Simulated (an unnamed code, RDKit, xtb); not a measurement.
# C2H11B3NP: which of the isomers drawn lies lowest?, part 2 of 2

Which of a sample of isomers of C2H11B3NP is the most stable in the gas at 298.15 K, and what are its properties? The sample is small against all isomers, and the most stable one of this formula need not be in it.

xtb, the unnamed code and PySCF; isolated molecules. Earlier steps stand in the parts before.

## 10. c856c at MP2/def2-TZVPP

Contents of input.yaml:

```yaml
crystal:
  periodic: [false, false, false]
  atoms:
    - {symbol: C, position_ang: [-0.599817, 0.393841, -2.163371]}
    - {symbol: C, position_ang: [-1.710797, 2.393056, -0.663885]}
    - {symbol: B, position_ang: [-1.542183, -0.597169, 4.462200]}
    - {symbol: B, position_ang: [-0.896127, 0.499261, 2.272503]}
    - {symbol: B, position_ang: [-0.793041, 1.123351, -0.784120]}
    - {symbol: N, position_ang: [-0.807804, -0.534098, 3.254152]}
    - {symbol: P, position_ang: [0.165759, 0.536436, 0.725196]}
    - {symbol: H, position_ang: [-1.379260, -1.539512, 5.202565]}
    - {symbol: H, position_ang: [-2.315650, 0.291198, 4.725052]}
    - {symbol: H, position_ang: [-0.170121, -1.302937, 3.067613]}
    - {symbol: H, position_ang: [-1.638240, 1.429668, 2.468966]}
    - {symbol: H, position_ang: [0.650177, -0.777170, 0.483939]}
    - {symbol: H, position_ang: [0.278834, -0.263761, -2.230001]}
    - {symbol: H, position_ang: [-0.587386, 1.101003, -3.008947]}
    - {symbol: H, position_ang: [-1.491751, -0.243548, -2.314593]}
    - {symbol: H, position_ang: [-1.899800, 2.755724, 0.355502]}
    - {symbol: H, position_ang: [-1.236095, 3.212830, -1.233647]}
    - {symbol: H, position_ang: [-2.678803, 2.210717, -1.161379]}
basis:
  gaussian: {orbitals: def2-TZVPP}
correlation: {method: mp2, frozen_orbitals: {H: 0, B: 1, C: 1, "N": 1, P: 5}}
```

Command:

```
$ dft run input.yaml --threads 4 --pin off --max-ram 7830MiB --events-out events.jsonl --progress --plain --runs-dir runs
```

What it wrote:

```text
Warning: RAYON_NUM_THREADS=4 ignored (pool sized by the plan → 4); use --threads N
Functional definition: HF
  name "HF"
  exchange = exact_x
  correlation = 0
2224 factors; integrals over basis functions are off by at most 1.1e-3 eV
mean field evaluation 1: about -15002.1712 eV, gradient 4.8e1 eV
mean field evaluation 2: about -15002.4628 eV, gradient 4.8e1 eV
mean field evaluation 4: about -15008.5535 eV, gradient 5.3e0 eV
mean field evaluation 8: about -15008.6689 eV, gradient 3.6e-1 eV
mean field evaluation 16: about -15008.6700 eV, gradient 1.2e-6 eV
mean field -15008.66999611 eV, -551.5584491152 hartree, gradient 1.2e-6 eV, S^2 0.000000; 0 other end points of the search recorded, 0 dependent functions left out
11 core orbitals not correlated: weight in the atoms' cores, before any rotation towards them, 1.000 or more for the frozen orbitals, at most 0.000 for the correlated occupied ones
reference -15008.66999611 eV, -551.5584491152 hartree; 19, 19 occupied and 352, 352 virtual orbitals, 2224 factors
second order -27.69601575 eV of doubles, -0.00000000 eV of singles
Total energy: -15036.36601186 eV, -552.5762589209 hartree
```

Wall time 6.6 s (4 threads of Intel Xeon 6975P-C (Granite Rapids), shared host); peak memory 1.4 GiB.

## 11. c373b at CCSD(T)/def2-SVP

Contents of input.yaml:

```yaml
crystal:
  periodic: [false, false, false]
  atoms:
    - symbol: C
      position_ang: [1.875612, -0.118269, -0.692577]
    - symbol: C
      position_ang: [1.359697, 0.362540, -3.333681]
    - symbol: B
      position_ang: [-2.065388, -1.902586, 2.279706]
    - symbol: B
      position_ang: [-1.321609, -0.836391, -0.641605]
    - symbol: B
      position_ang: [0.864743, -0.068462, -1.901044]
    - symbol: N
      position_ang: [-0.522679, -0.410776, -1.732332]
    - symbol: P
      position_ang: [-0.866346, -1.150780, 1.143568]
    - symbol: H
      position_ang: [-3.196146, -2.033389, 1.883853]
    - symbol: H
      position_ang: [-1.723725, -2.220674, 3.390577]
    - symbol: H
      position_ang: [0.472288, -1.084508, 1.571837]
    - symbol: H
      position_ang: [-2.501774, -1.033283, -0.817681]
    - symbol: H
      position_ang: [-1.060445, -0.327130, -2.591085]
    - symbol: H
      position_ang: [1.537733, 0.521215, 0.140051]
    - symbol: H
      position_ang: [2.887081, 0.204738, -0.977522]
    - symbol: H
      position_ang: [1.952263, -1.142040, -0.288209]
    - symbol: H
      position_ang: [2.183922, -0.297052, -3.656678]
    - symbol: H
      position_ang: [0.589821, 0.361001, -4.120890]
    - symbol: H
      position_ang: [1.800966, 1.373419, -3.285735]
basis:
  gaussian:
    orbitals: def2-SVP
correlation:
  method: ccsd_t
  frozen_orbitals: {H: 0, B: 1, C: 1, "N": 1, P: 5}
```

Command:

```
$ dft run input.yaml --threads 4 --pin off --max-ram 7830MiB --events-out events.jsonl --progress --plain --runs-dir runs
```

What it wrote, cut to the lines that bear on the results:

```text
Warning: RAYON_NUM_THREADS=4 ignored (pool sized by the plan → 4); use --threads N
[... 2 set-up lines as earlier in the session ...]
[...]
1598 factors; integrals over basis functions are off by at most 1.1e-3 eV
[...]
mean field -14999.13206277 eV, -551.2079365298 hartree, gradient 4.8e-6 eV, S^2 0.000000; 0 other end points of the search recorded, 0 dependent functions left out
11 core orbitals not correlated: weight in the atoms' cores, before any rotation towards them, 1.000 or more for the frozen orbitals, at most 0.000 for the correlated occupied ones
reference -14999.13206277 eV, -551.2079365298 hartree; 19, 19 occupied and 127, 127 virtual orbitals, 1598 factors
second order -22.55789349 eV of doubles, -0.00000000 eV of singles
cycle   1  -24.15443833 eV  change    -1.6e0 eV  update   1.1e-1
[...]
cycle  10  -24.95395425 eV  change    2.5e-5 eV  update   2.8e-5
perturbative correction -0.81936971 eV, -0.0301112816 hartree
Total energy: -15024.90538673 eV, -552.1550887158 hartree
```

It took 11 s on 4 threads of Intel Xeon 6975P-C (Granite Rapids), shared host; peak memory 1.6 GiB.

## 12. The ranking

Energies in kcal/mol from c856c; G adds the thermal terms to the CCSD(T)/def2-SVP + MP2/def2-TZVPP - MP2/def2-SVP energy. The columns left of the relaxed level are at the tight-binding geometries.

```tsv
label	SMILES	spin	GFN2-xTB	HF/STO-3G	r2SCAN-D4/def2-SVP	PBE0-D3(BJ)/def2-SVP	HF/def2-SVP	MP2/def2-SVP	CCSD(T)/def2-SVP + MP2/def2-TZVPP - MP2/def2-SVP	G	share at equilibrium	T1
c856c	BNB[P@H]B(C)C	singlet	0.0	0.0	0.0	0.0	0.0	0.0	0.0	0.0	96.6 %	0.013
c373b	BPBNB(C)C	singlet	0.6	4.4	0.6	0.8	3.4	2.1	1.4	2.0	3.4 %	0.013
c324d	BP(BN)B(C)C	singlet	16.9	20.8	10.0	10.1	15.7	12.6	10.4	11.2	< 0.1 %	0.014
```

Lowest found: c856c, `BNB[P@H]B(C)C`, a singlet. Some bond lengths: C1–B5 1.572 Å, C2–B5 1.571 Å, B3–N6 1.415 Å, B4–N6 1.428 Å, B4–P7 1.877 Å, B5–P7 1.882 Å, B3–H8 1.209 Å, B3–H9 1.207 Å, N6–H10 1.016 Å, B4–H11 1.206 Å, P7–H12 1.421 Å, C1–H13 1.100 Å, C1–H14 1.102 Å, C1–H15 1.107 Å, C2–H16 1.098 Å, C2–H17 1.105 Å. Some angles: C1–B5–C2 120.9°, C1–B5–P7 119.8°, C2–B5–P7 119.2°, B3–N6–B4 125.9°, N6–B4–P7 123.1°, B4–P7–B5 112.3°, B5–C1–H13 115.4°, B5–C1–H14 112.1°, B5–C1–H15 106.7°, B5–C2–H16 116.0°.

```xyz
18

C    -0.5998    0.3938   -2.1634
C    -1.7108    2.3931   -0.6639
B    -1.5422   -0.5972    4.4622
B    -0.8961    0.4993    2.2725
B    -0.7930    1.1234   -0.7841
N    -0.8078   -0.5341    3.2542
P     0.1658    0.5364    0.7252
H    -1.3793   -1.5395    5.2026
H    -2.3157    0.2912    4.7251
H    -0.1701   -1.3029    3.0676
H    -1.6382    1.4297    2.4690
H     0.6502   -0.7772    0.4839
H     0.2788   -0.2638   -2.2300
H    -0.5874    1.1010   -3.0089
H    -1.4918   -0.2435   -2.3146
H    -1.8998    2.7557    0.3555
H    -1.2361    3.2128   -1.2336
H    -2.6788    2.2107   -1.1614
```

## 13. What came out

This closing draws on all 2 parts.

| quantity | value |
| --- | --- |
| lowest structure found | BNB[P@H]B(C)C, singlet |
| next finalist | BPBNB(C)C, singlet, 2.0 kcal/mol higher in G |
| share at equilibrium, among the finalists | 96.6 % |
| funnel | 20 starts, 14 minima at GFN2-xTB, 10 screening runs, 4 relaxed, 3 ranked |

The search ends on `BNB[P@H]B(C)C`. The margin, 2.0 kcal/mol, is modest. HF/STO-3G, r2SCAN-D4/def2-SVP, PBE0-D3(BJ)/def2-SVP, HF/def2-SVP and MP2/def2-SVP already put its bonding pattern lowest among the structures in one piece; GFN2-xTB favours the singlet B[P@H]BNBCC (c596c, not a finalist). 3 minima inside the window were never screened. The search is not exhaustive (a finite list of starts, one conformer a finalist), so a lower isomer can't be ruled out. Only 5 drawn patterns were tried, so whole families of isomers are missing, and the result ranks this sample alone. The lowest isomer need not be the one that is made and kept in a bottle, which depends on barriers.
